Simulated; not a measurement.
**SnSe: structure types compared**

Which of 2 starting structures gives the lowest energy for SnSe? Each is relaxed alike.

Program: an electronic-structure code. Level of theory: DFT r2SCAN, scalar-relativistic, plane waves, PAW. These are calculated values, not measurements.

### Step 1. The system as given

Symmetry: P6_3/mmc, No. 194, hexagonal system. The conventional cell has a = 4.446 Å, b = 4.446 Å, c = 6.352 Å, α = 90.00°, β = 90.00°, γ = 120.00°. Sn (site symmetry -3m) is surrounded by 6 Se at 3.02 Å and 2 Sn at 3.18 Å. Se (site symmetry -6m2) is surrounded by 6 Sn at 3.02 Å.

As a file:

```
CELL_PARAMETERS angstrom
4.44611 0.00000 0.00000
-2.22306 3.85045 0.00000
0.00000 0.00000 6.35159
ATOMIC_POSITIONS crystal
Sn 0.00000 0.00000 0.00000
Sn 0.00000 0.00000 0.50000
Se 0.33333 0.66667 0.25000
Se 0.66667 0.33333 0.75000
```

This is candidate A: nickel arsenide type (P6_3/mmc, No. 194).

### Step 2. Quick check of gap, pressure and forces (candidate A)

input.yaml reads:

```yaml
crystal:
  lattice:
    - [4.4461140024, 0.0, 0.0]
    - [-2.2230570012, 3.8504476741, 0.0]
    - [0.0, 0.0, 6.3515919646]
  atoms:
    - { symbol: Sn, position: [0.0, 0.0, 0.0] }
    - { symbol: Sn, position: [0.0, 0.0, 0.5] }
    - { symbol: Se, position: [0.3333333333, 0.6666666667, 0.25] }
    - { symbol: Se, position: [0.6666666667, 0.3333333333, 0.75] }
basis:
  ecutwfc: 500
kpoints:
  mp_grid: { grid: [6, 6, 4] }
hamiltonian:
  xc: r2scan
scf:
  occupations: { method: gaussian, width: 0.1 }
  lower_state_search: "off"
output:
  forces: true
  stress: true
  eigenvalues: true
```

Launch:

```console
dft run input.yaml --threads 1 --pin off --max-ram 3072MiB --backend cpu --events-out ev --progress --plain --runs-dir out
```

The program printed (excerpt; [...] marks lines left out):

```text
[...]
SCF converged after 6 iterations
Free energy (F): -23034.504153 eV
[...]
E sigma→0 (E₀):  -23034.501146 eV
Entropy (-TS):   -0.006015 eV (-1.504 meV/atom)
Fermi energy:    8.879431 eV
[...]
--- Forces (eV/Å), atoms counted from 1 ---
  atom   1  Sn    -0.00000000    -0.00000000     0.00000000
  atom   2  Sn    -0.00000000    -0.00000000     0.00000000
  atom   3  Se     0.00000000     0.00000000    -0.00000000
  atom   4  Se     0.00000000    -0.00000000     0.00000000
[...]
--- Stress (GPa, compression-positive) ---
       -0.170456       0.000000      -0.000000
        0.000000      -0.170456       0.000000
       -0.000000       0.000000       5.780566
  P = ⅓ Tr σ = 1.8132 GPa (18.132 kbar)
--- Band table (eV; the first three rows and the last of 21) ---
[...]
```

Run time: 13 s. Hardware: 1 thread of Arm Neoverse V2, shared host; peak memory 0.66 GiB.

Read-out: pressure 1.8 GPa, largest force 0.00 eV/Å, gap on this mesh none (metal). The gap decides the next run's mesh: 12×12×8 points.

### Step 3. Relaxing cell and atoms (candidate A)

input.yaml: that of step 2 with these lines changed.

```diff
@@ -13,3 +13,3 @@
 kpoints:
-  mp_grid: { grid: [6, 6, 4] }
+  mp_grid: { grid: [12, 12, 8] }
 hamiltonian:
@@ -18,3 +18,2 @@
   occupations: { method: gaussian, width: 0.1 }
-  lower_state_search: "off"
 output:
@@ -23 +22,10 @@
   eigenvalues: true
+  write_density: true
+  write_potential: true
+  elf: true
+  volumetric_format: npy
+relax:
+  adjacent_minimum: "off"
+  f_tol: 0.01
+  max_steps: 80
+  cell: { stress_tol: 0.05 }
```

Launch:

```console
dft run input.yaml --threads 1 --pin off --max-ram 3072MiB --backend cpu --events-out ev --progress --plain --runs-dir out
```

The program printed:

```text
Warning: RAYON_NUM_THREADS=1 ignored (pool sized by the plan → 1); use --threads N
Engine: dft, aarch64-unknown-linux-gnu
Pseudopotentials: kind: paw
Pseudopotential: Sn, paw, valence charge 14, recommended cutoff 500 eV (meta_gga), Sn.paw
Pseudopotential: Se, paw, valence charge 16, recommended cutoff 500 eV (meta_gga), Se.paw
Functional definition: r2SCAN
  parameter k0 = 0.174
  parameter k1 = 0.065
  parameter a1 = 4.9479
  exchange = r2scan_x(k0 = k0, k1 = k1, a1 = a1)
  correlation = r2scan_c
Crystal: 4 atoms, lattice volume = 108.736 Å³
Basis set: ecut = 500 eV, 2753 PW (Γ), exchange–correlation on 144×144×192 points (64 copies of the dense FFT grid, shifted against one another)
Bands: 36, of which v1, the nominal top of the filled ones, is band 30 counted from 1 (29 counted from 0)
Symmetry: 24 space group operations
Space group: P63/mmc (ITA 194), of the structure as read, at distance tolerance 4.8e-5 Å
k-points: 95 of 1152
Non-local potential: Sn, projectors of the file, l = 0: 2, l = 1: 2, l = 2: 2, l = 3: 2
Non-local potential: Se, projectors of the file, l = 0: 2, l = 1: 2, l = 2: 3, l = 3: 1
PAW form: soft (Blöchl's): semilocal exchange-correlation on the pseudo side does not see the compensation charge
PAW frozen core: Sn, regenerated for the run's functional (the file was generated under x = pbe(κ = 0.804, μ = 0.2195149727645171), c = pbe(β = 0.06672455060314922))
PAW frozen core: Se, regenerated for the run's functional (the file was generated under x = pbe(κ = 0.804, μ = 0.2195149727645171), c = pbe(β = 0.06672455060314922))
PAW one-centre angular grid: Sn, 590 points (default); XC on 249 of its mesh's 2787 points in the sphere
PAW one-centre angular grid: Se, 590 points (default); XC on 160 Gauss nodes
Initial density: superposition of atomic densities (neutral atoms: chi_scale 0, normalization atom), corrected by the library's trained network
Initial wavefunctions: pseudopotential atomic-orbital guess
Functional: x = r2scan, c = r2scan; τ floored in thin density (d = 2e-4 eV/Å³)
SCF iter   1: F=—  HF=-23034.473482 eV  |F-HF|=—  |Δ(HF+E_count)|=         —  Δρ=5.02e-3  dr2=4.14e-2  dr2_τ=4.48e-3  ethr=1.77e-3  ⟨swp⟩=7.0  Hψ=13945  notcnv=0
preconditioner: auto → LDOS  [insulator: Δε(μ)=0.108 eV  Ē_g=17.394 eV  σ=0.100 eV  W_gap=0.51  n_scr=22 (ndim 8)  ℏωp=22.5 eV  f_vac=0.048  D(μ)=0.78/eV (n_scr^D=2)  ε∞_Penn≈2.7  β→1.0]
SCF iter   2: F=—  HF=-23034.492993 eV  |F-HF|=—  |Δ(HF+E_count)|=   1.95e-2  Δρ=2.42e-3  dr2=7.49e-3  dr2_τ=8.06e-4  ethr=6.90e-5  ⟨swp⟩=2.0  Hψ=7466  notcnv=0  defer=134
SCF iter   3: F=—  HF=-23034.487578 eV  |F-HF|=—  |Δ(HF+E_count)|=   5.42e-3  Δρ=4.99e-4  dr2=5.81e-4  dr2_τ=1.03e-5  ethr=1.25e-5  ⟨swp⟩=2.0  Hψ=6143  notcnv=0  defer=134
SCF iter   4: F=—  HF=-23034.487377 eV  |F-HF|=—  |Δ(HF+E_count)|=   2.01e-4  Δρ=1.32e-4  dr2=1.59e-5  dr2_τ=2.31e-7  ethr=9.69e-7  ⟨swp⟩=2.0  Hψ=6139  notcnv=0  defer=134
SCF iter   5: F=—  HF=-23034.487372 eV  |F-HF|=—  |Δ(HF+E_count)|=   4.64e-6  Δρ=2.98e-5  dr2=8.46e-7  dr2_τ=2.59e-8  ethr=2.64e-8  ⟨swp⟩=2.0  Hψ=5184  notcnv=0  defer=134
SCF iter   6: F=-23034.487374 eV  HF=-23034.487374 eV  |F-HF|=1.12e-7  |Δ(HF+E_count)|=   1.14e-6  Δρ=7.79e-6  dr2=4.09e-8  dr2_τ=1.10e-9  ethr=1.67e-10  ⟨swp⟩=14.1  Hψ=27118  notcnv=0
SCF 1 converged in 6 iterations: F = -23034.487374 eV  dr2 = 4.09e-8
  Residual-converged pass: ⟨swp⟩=1.0  Hψ=3801  notcnv=0  max |occ|·‖R‖ = 7.1e-9 eV (tolerance 1.0e-8 eV)  dr2=4.09e-8  dr2_τ=1.10e-9  dr2_onsite=2.34e-9  max |Δocc| = 3.9e-10
relax step   1: F+E_penalty+E_count = -23034.48737362 eV  Δ(F+E_penalty+E_count) = +0.000e0 eV  max|allowed force component| = 1.619e-17 eV/Å  Δτ_max = 0.0000 Å  P = +1.919 GPa  Ω = 108.736 Å³  (6 SCF iters, dr2 threshold 1.00e-7 eV, accepted)
Crystal: 4 atoms, lattice volume = 112.452 Å³
Basis set: ecut = 500 eV, 2833 PW (Γ), exchange–correlation on 144×144×192 points (64 copies of the dense FFT grid, shifted against one another)
Initial density: handed on by an earlier stage of this run
Initial wavefunctions: those handed on with the density
iter 1 solved again at ethr=3.81e-5 eV; its pass at ethr=3.10e-3 eV (dr2=2.29e-2 eV) is discarded
SCF iter   1: F=—  HF=-23034.588705 eV  |F-HF|=—  |Δ(HF+E_count)|=         —  Δρ=3.27e-3  dr2=2.32e-2  dr2_τ=1.87e-2  ethr=3.81e-5  ⟨swp⟩=1.5  Hψ=18966  notcnv=0
preconditioner: auto → LDOS  [metal: Δε(μ)=0.035 eV  Ē_g=17.264 eV  σ=0.100 eV  W_gap=0.19  n_scr=22 (ndim 8)  ℏωp=22.1 eV  f_vac=0.055  D(μ)=0.69/eV (n_scr^D=2)  β→1.0]
SCF iter   2: F=—  HF=-23034.651631 eV  |F-HF|=—  |Δ(HF+E_count)|=   6.29e-2  Δρ=2.15e-3  dr2=1.10e-2  dr2_τ=3.98e-4  ethr=3.81e-5  ⟨swp⟩=2.1  Hψ=5932  notcnv=0  defer=1
SCF iter   3: F=—  HF=-23034.648792 eV  |F-HF|=—  |Δ(HF+E_count)|=   2.84e-3  Δρ=3.92e-4  dr2=2.04e-4  dr2_τ=2.93e-6  ethr=1.83e-5  ⟨swp⟩=2.0  Hψ=4257  notcnv=0  defer=1
SCF iter   4: F=—  HF=-23034.648853 eV  |F-HF|=—  |Δ(HF+E_count)|=   6.07e-5  Δρ=1.75e-4  dr2=6.49e-5  dr2_τ=1.55e-6  ethr=3.40e-7  ⟨swp⟩=2.0  Hψ=6282  notcnv=0  defer=1
SCF iter   5: F=—  HF=-23034.648839 eV  |F-HF|=—  |Δ(HF+E_count)|=   1.33e-5  Δρ=3.75e-5  dr2=9.03e-7  dr2_τ=2.73e-8  ethr=1.08e-7  ⟨swp⟩=2.0  Hψ=6273  notcnv=0  defer=1
SCF iter   6: F=-23034.648842 eV  HF=-23034.648842 eV  |F-HF|=1.52e-7  |Δ(HF+E_count)|=   3.00e-6  Δρ=1.14e-5  dr2=2.88e-7  dr2_τ=3.22e-9  ethr=6.67e-10  ⟨swp⟩=11.8  Hψ=29939  notcnv=0
SCF 2 converged in 6 iterations: F = -23034.648842 eV  dr2 = 2.88e-7
relax step   2: F+E_penalty+E_count = -23034.64884226 eV  Δ(F+E_penalty+E_count) = -1.615e-1 eV  max|allowed force component| = 6.361e-17 eV/Å  Δτ_max = 0.0000 Å  P = +0.112 GPa  Ω = 112.452 Å³  energy of the carried Pulay correction = -1.576e-4 eV  (6 SCF iters, dr2 threshold 4.00e-7 eV, accepted)
Crystal: 4 atoms, lattice volume = 112.466 Å³
Basis set: ecut = 500 eV, 2863 PW (Γ), exchange–correlation on 144×144×192 points (64 copies of the dense FFT grid, shifted against one another)
iter 1 solved again at ethr=1.23e-5 eV; its pass at ethr=3.10e-3 eV (dr2=7.38e-3 eV) is discarded
SCF iter   1: F=—  HF=-23034.737431 eV  |F-HF|=—  |Δ(HF+E_count)|=         —  Δρ=2.43e-3  dr2=8.35e-3  dr2_τ=1.65e-2  ethr=1.23e-5  ⟨swp⟩=2.0  Hψ=20025  notcnv=0
preconditioner: auto → LDOS  [metal: Δε(μ)=0.029 eV  Ē_g=8.895 eV  σ=0.100 eV  W_gap=0.16  n_scr=22 (ndim 8)  ℏωp=15.7 eV  f_vac=0.044  D(μ)=0.54/eV (n_scr^D=2)  β→1.0]
SCF iter   2: F=—  HF=-23034.779846 eV  |F-HF|=—  |Δ(HF+E_count)|=   4.24e-2  Δρ=1.07e-3  dr2=2.02e-3  dr2_τ=2.90e-5  ethr=1.23e-5  ⟨swp⟩=3.0  Hψ=6119  notcnv=0
SCF iter   3: F=—  HF=-23034.779525 eV  |F-HF|=—  |Δ(HF+E_count)|=   3.21e-4  Δρ=2.47e-4  dr2=8.87e-5  dr2_τ=1.59e-6  ethr=3.37e-6  ⟨swp⟩=2.1  Hψ=5343  notcnv=0
SCF iter   4: F=—  HF=-23034.779580 eV  |F-HF|=—  |Δ(HF+E_count)|=   5.54e-5  Δρ=1.14e-4  dr2=1.97e-5  dr2_τ=1.08e-6  ethr=1.48e-7  ⟨swp⟩=2.0  Hψ=6277  notcnv=0
SCF iter   5: F=—  HF=-23034.779563 eV  |F-HF|=—  |Δ(HF+E_count)|=   1.68e-5  Δρ=2.36e-5  dr2=5.10e-7  dr2_τ=1.27e-8  ethr=3.28e-8  ⟨swp⟩=2.0  Hψ=6274  notcnv=0
SCF iter   6: F=-23034.779564 eV  HF=-23034.779564 eV  |F-HF|=9.93e-8  |Δ(HF+E_count)|=   4.95e-7  Δρ=8.49e-6  dr2=8.62e-8  dr2_τ=2.55e-9  ethr=6.67e-10  ⟨swp⟩=11.3  Hψ=30723  notcnv=0
SCF 3 converged in 6 iterations: F = -23034.779564 eV  dr2 = 8.62e-8
  Residual-converged pass: ⟨swp⟩=1.0  Hψ=3800  notcnv=0  max |occ|·‖R‖ = 7.1e-9 eV (tolerance 1.0e-8 eV)  dr2=8.62e-8  dr2_τ=2.55e-9  dr2_onsite=4.13e-8  max |Δocc| = 2.3e-10
relax step   3: F+E_penalty+E_count = -23034.77956377 eV  Δ(F+E_penalty+E_count) = -1.307e-1 eV  max|allowed force component| = 2.220e-16 eV/Å  Δτ_max = 0.0000 Å  P = +0.092 GPa  Ω = 112.466 Å³  energy of the carried Pulay correction = -1.730e-4 eV  (6 SCF iters, dr2 threshold 4.00e-7 eV, accepted)
[... 12 lines left out ...]
relax step   4: F+E_penalty+E_count = -23034.85931625 eV  Δ(F+E_penalty+E_count) = -7.975e-2 eV  max|allowed force component| = 2.660e-17 eV/Å  Δτ_max = 0.0000 Å  P = -0.036 GPa  Ω = 111.971 Å³  energy of the carried Pulay correction = -1.695e-4 eV  (7 SCF iters, dr2 threshold 4.00e-7 eV, accepted)
[... 10 lines left out ...]
relax step   5: F+E_penalty+E_count = -23034.87728739 eV  Δ(F+E_penalty+E_count) = -1.797e-2 eV  max|allowed force component| = 2.776e-17 eV/Å  Δτ_max = 0.0000 Å  P = -0.116 GPa  Ω = 111.046 Å³  energy of the carried Pulay correction = -1.454e-4 eV  (5 SCF iters, dr2 threshold 4.00e-7 eV, accepted)
[... 11 lines left out ...]
relax step   6: F+E_penalty+E_count = -23034.87741158 eV  Δ(F+E_penalty+E_count) = -1.242e-4 eV  max|allowed force component| = 3.469e-17 eV/Å  Δτ_max = 0.0000 Å  P = -0.007 GPa  Ω = 110.870 Å³  energy of the carried Pulay correction = -1.379e-4 eV  (5 SCF iters, dr2 threshold 8.63e-8 eV, accepted)
Basis set: ecut = 500 eV, 2805 PW (Γ), exchange–correlation on 128×128×240 points (64 copies of the dense FFT grid, shifted against one another)
Initial wavefunctions: pseudopotential atomic-orbital guess (no wavefunctions were taken with the density)
iter 1 solved again at ethr=1.42e-7 eV; its pass at ethr=3.10e-3 eV (dr2=8.51e-5 eV) is discarded
SCF iter   1: F=—  HF=-23034.875875 eV  |F-HF|=—  |Δ(HF+E_count)|=         —  Δρ=6.67e-4  dr2=1.15e-5  dr2_τ=7.92e-6  ethr=1.42e-7  ⟨swp⟩=3.0  Hψ=21691  notcnv=0
preconditioner: auto → LDOS  [metal: Δε(μ)=0.086 eV  Ē_g=8.896 eV  σ=0.100 eV  W_gap=0.45  n_scr=34 (ndim 8)  ℏωp=15.8 eV  f_vac=0.031  D(μ)=0.62/eV (n_scr^D=2)  β→1.0]
SCF iter   2: F=—  HF=-23034.878894 eV  |F-HF|=—  |Δ(HF+E_count)|=   3.02e-3  Δρ=2.16e-5  dr2=4.72e-7  dr2_τ=1.36e-8  ethr=1.92e-8  ⟨swp⟩=2.0  Hψ=5333  notcnv=0
SCF iter   3: F=—  HF=-23034.878896 eV  |F-HF|=—  |Δ(HF+E_count)|=   1.49e-6  Δρ=1.10e-5  dr2=1.54e-7  dr2_τ=3.22e-9  ethr=7.86e-10  ⟨swp⟩=2.0  Hψ=6278  notcnv=0
SCF iter   4: F=—  HF=-23034.878896 eV  |F-HF|=—  |Δ(HF+E_count)|=   6.41e-8  Δρ=3.06e-6  dr2=1.12e-8  dr2_τ=4.47e-11  ethr=2.57e-10  ⟨swp⟩=2.0  Hψ=5311  notcnv=0
SCF iter   5: F=—  HF=-23034.878896 eV  |F-HF|=—  |Δ(HF+E_count)|=   5.98e-9  Δρ=7.85e-7  dr2=7.87e-10  dr2_τ=6.03e-12  ethr=1.86e-11  ⟨swp⟩=2.0  Hψ=6273  notcnv=0
SCF iter   6: F=-23034.878896 eV  HF=-23034.878896 eV  |F-HF|=3.64e-12  |Δ(HF+E_count)|=  3.06e-10  Δρ=1.06e-7  dr2=6.62e-12  dr2_τ=3.33e-13  ethr=1.00e-12  ⟨swp⟩=5.0  Hψ=16232  notcnv=0
SCF 7 converged in 6 iterations: F = -23034.878896 eV  dr2 = 6.62e-12
relax step   7: F+E_penalty+E_count = -23034.87889558 eV  Δ(F+E_penalty+E_count) = -1.484e-3 eV  max|allowed force component| = 4.395e-17 eV/Å  Δτ_max = 0.0000 Å  P = +0.001 GPa  Ω = 110.870 Å³  stress off target by 1.98e-2 GPa  SCF on the basis re-selected at this cell (its energy is not comparable with the rows above)  (6 SCF iters)
basis re-selected at this cell: Δ(F+E_penalty+E_count) = -1.484e-3 eV, ΔP = +0.008 GPa vs the last step (what re-selecting the basis moved, of the pressure what is left beyond the Pulay correction that the steps carried, after the strain that the cell walked since its last selection, with what the two solves' SCF thresholds leave and, on support functions, any second-order correction that the steps lacked; it is no measure of the basis error at this ecutwfc). The dense FFT grid was sized anew with the basis: this SCF ran on 32×32×60 points, the steps before it on 36×36×48, so part of this shift can come from that change (see relax.cell in the input reference). This SCF's stress stands 1.98e-2 GPa from its target on what of the cell is left free (relax.cell.stress_tol is 5.00e-2 GPa) and its largest allowed force component is 4.39e-17 eV/Å (relax.f_tol is 1.00e-2 eV/Å): within both
SCF converged after 6 iterations
Free energy (F): -23034.878896 eV
Harris-Foulkes:  -23034.878896 eV  (|F-HF|=3.64e-12)
Internal energy: -23034.875818 eV  (E = F + TS)
E sigma→0 (E₀):  -23034.877357 eV
Entropy (-TS):   -0.003078 eV (-0.769 meV/atom)
Fermi energy:    9.195370 eV
--- Per-component energies (eV) ---
  E_band       = -1009.516065
  E_kinetic    = 605.877718
  E_local      = -6725.634239  (includes V_loc(G=0)·N_el)
  E_nonlocal   = -1257.536035
  E_hartree    = 3532.876665
  E_xc         = -948.138071
  E_vxc        = -422.206285  (∫ρ·V_xc dr)
  E_paw        = -12159.345044  (= ΣΔE_a)
  E_vpaw       = -299.344132  (= ΣTr[D̂ρ^β])
  E_aug_tail   = -0.000418  (compensation charges beyond the density's cutoff)
  E_vtau       = 23.573811  (kinetic-family band-sum trace: ∫τ·v_τ [+ j·A + Jᵃ·Aᵃ] dr)
  E_ewald      = -6080.917494
  E_core_change = -2.058901  (= ΣΔE_core)
  E_smearing   = -0.003078  (= −TS)
  E_closure    = 0.000000  (closes the sum)
  Σ components = -23034.878896   (vs F -23034.878896, Δ=0.00e0)
--- Forces (eV/Å), atoms counted from 1 ---
  atom   1  Sn    -0.00000000     0.00000000     0.00000000
  atom   2  Sn    -0.00000000     0.00000000     0.00000000
  atom   3  Se     0.00000000     0.00000000     0.00000000
  atom   4  Se    -0.00000000    -0.00000000    -0.00000000
  max |Σ_I F_I| component: 4.63e-17 eV/Å
--- Stress (GPa, compression-positive) ---
       -0.007909      -0.000000       0.000000
       -0.000000      -0.007909       0.000000
        0.000000       0.000000       0.019831
  P = ⅓ Tr σ = 0.0013 GPa (0.013 kbar)
--- Band table (eV; the first three rows and the last of 95) ---
  k-point 0: bands = ["-39.7537", "-39.7537", "-39.7474", "-39.7474", "-39.7473", "-39.7473", "-39.7210", "-39.7210", "-39.7210", "-39.7210", "-13.7252", "-13.7024", "-13.7024", "-13.6976", "-13.6976", "-13.6928", "-13.6928", "-13.6754", "-13.6754", "-13.6738", "-5.6275", "-4.8098", "0.1559", "3.3745", "5.8227", "6.6482", "6.6482", "6.9989", "6.9989", "9.1050", "10.1280", "11.7678", "11.7678", "11.8330", "11.8330", "13.8107"]
  k-point 1: bands = ["-39.7537", "-39.7537", "-39.7474", "-39.7474", "-39.7473", "-39.7473", "-39.7210", "-39.7210", "-39.7210", "-39.7210", "-13.7232", "-13.7021", "-13.7021", "-13.6977", "-13.6977", "-13.6922", "-13.6922", "-13.6761", "-13.6761", "-13.6757", "-5.6028", "-4.8505", "0.2538", "3.1622", "6.0187", "6.6620", "6.6620", "6.9863", "6.9863", "8.9096", "10.3231", "11.7475", "11.7475", "11.8106", "11.8106", "13.4077"]
  k-point 2: bands = ["-39.7537", "-39.7537", "-39.7474", "-39.7474", "-39.7473", "-39.7473", "-39.7210", "-39.7210", "-39.7210", "-39.7210", "-13.7177", "-13.7014", "-13.7014", "-13.6981", "-13.6981", "-13.6905", "-13.6905", "-13.6813", "-13.6781", "-13.6781", "-5.5307", "-4.9604", "0.5335", "2.6685", "6.4672", "6.7013", "6.7013", "6.9501", "6.9501", "8.5076", "10.7251", "11.7030", "11.7030", "11.7561", "11.7561", "12.8374"]
  k-point 94: bands = ["-39.7536", "-39.7536", "-39.7474", "-39.7474", "-39.7474", "-39.7474", "-39.7209", "-39.7209", "-39.7209", "-39.7209", "-13.7025", "-13.7025", "-13.6952", "-13.6952", "-13.6881", "-13.6881", "-13.6877", "-13.6877", "-13.6868", "-13.6868", "-4.3982", "-4.3982", "1.2278", "1.2278", "3.8346", "3.8346", "6.2702", "6.2702", "6.7718", "6.7718", "9.0088", "9.0088", "12.7242", "12.7242", "14.3014", "14.3014"]
--- Relaxed structure (6 steps of the walk, 6 accepted, 1 SCFs on fresh bases) ---
  F+E_penalty+E_count = -23034.87889558 eV   max|allowed force component| = 4.395e-17 eV/Å   (the final SCF, on the basis selected at the relaxed cell)
  cell:  # Å, volume = 110.8702 Å³
    - [4.133547949164234, 2.3920394960432782e-33, -8.996695158566048e-18]
    - [-2.066773974582117, 3.579757531737294, 4.498347579283023e-18]
    - [-1.2852422732975545e-17, -1.836744767073655e-33, 7.492700929931919]
  atoms:
    - { symbol: Sn, position: [-1.3373504412707722e-34, 1.10652547918104e-34, -3.8850067117016794e-35] }
    - { symbol: Sn, position: [0.0, 1.046607678071766e-34, 0.5] }
    - { symbol: Se, position: [0.3333333333333333, 0.6666666666666666, 0.25] }
    - { symbol: Se, position: [0.6666666666666665, 0.3333333333333333, 0.75] }
```

Run time: 6.9 min. Hardware: 1 thread of Arm Neoverse V2, shared host; peak memory 0.9 GiB.

Step by step:

```
step  E - E(step 1) (eV/cell)  largest force component (eV/Å)  pressure (GPa)  volume (Å³)
   1                   0.0000                          0.0000            1.92       108.74
   2                  -0.1615                          0.0000            0.11       112.45
   3                  -0.2922                          0.0000            0.09       112.47
   4                  -0.3719                          0.0000           -0.04       111.97
   5                  -0.3899                          0.0000           -0.12       111.05
   6                  -0.3900                          0.0000           -0.01       110.87
   7                  -0.3915                          0.0000            0.00       110.87
```

Step 1 is the start. Step 7 repeats the geometry before it on a plane-wave basis chosen anew for that cell, so its energy need not be comparable with the rows above.

|  | before | after | change |
| --- | --- | --- | --- |
| a (Å) | 4.446 | 4.134 | -7.0 % |
| b (Å) | 4.446 | 4.134 | -7.0 % |
| c (Å) | 6.352 | 7.493 | +18.0 % |
| volume (Å³/atom) | 27.18 | 27.72 | +2.0 % |
| shortest distance (Å) | 3.018 | 3.034 | +0.5 % |
| space group (0.01 Å) | P6_3/mmc | P6_3/mmc | same |

Forces and stress were held to the start's 24 operations: a distortion of lower symmetry was not tested.

Density in a lattice plane of the grid's cell (edges 4.13 and 7.49 Å, at 0.000 of the third edge), which holds Sn.

Values in e/Å³, 12 rows by 6 columns:
```
 3.12  0.73  0.13  0.08  0.13  0.73
 0.21  0.15  0.15  0.19  0.15  0.15
 0.07  0.08  0.18  0.28  0.18  0.08
 0.21  0.15  0.15  0.19  0.15  0.15
 3.12  0.73  0.13  0.08  0.13  0.73
16.50  2.40  0.14  0.05  0.14  2.40
 3.12  0.73  0.13  0.08  0.13  0.73
 0.21  0.15  0.15  0.19  0.15  0.15
 0.07  0.08  0.18  0.28  0.18  0.08
 0.21  0.15  0.15  0.19  0.15  0.15
 3.12  0.73  0.13  0.08  0.13  0.73
16.50  2.40  0.14  0.05  0.14  2.40
```
Columns run along the first of these edges and rows up along the second, over one cell in 6 and 12 even steps from the bottom left corner. Atoms in the plane (fractional): Sn at (1.00, 1.00), Sn at (0.00, 0.50).

ELF in the same plane.

Ten even steps from ' ' (0.00) to '@' (0.73):
```
  ..--====::......::====--..
========--------------======
====------++######++------==
::::::::++##@@@@@@##++::::::
    ..::**%%@@@@@@%%**::..  
::::::::++##@@@@@@##++::::::
====------++######++------==
========--------------======
  ..--====::......::====--..
    ::====--..  ..--====::  
  ..--====::......::====--..
========--------------======
====------++######++------==
::::::::++##@@@@@@##++::::::
    ..::**%%@@@@@@%%**::..  
::::::::++##@@@@@@##++::::::
====------++######++------==
========--------------======
  ..--====::......::====--..
    ::====--..  ..--====::  
```
Columns run along the first of these edges and rows up along the second, over one cell in 14 and 20 even steps from the bottom left corner. Atoms in the plane (fractional): Sn at (1.00, 1.00), Sn at (0.00, 0.50).

Both are smooth fields of the valence electrons: close to the nuclei they are not physical.

Outside the cores ELF peaks at 0.81 in the shell around Se, 0.9 Å from Se.

[end of part 1 of 4]
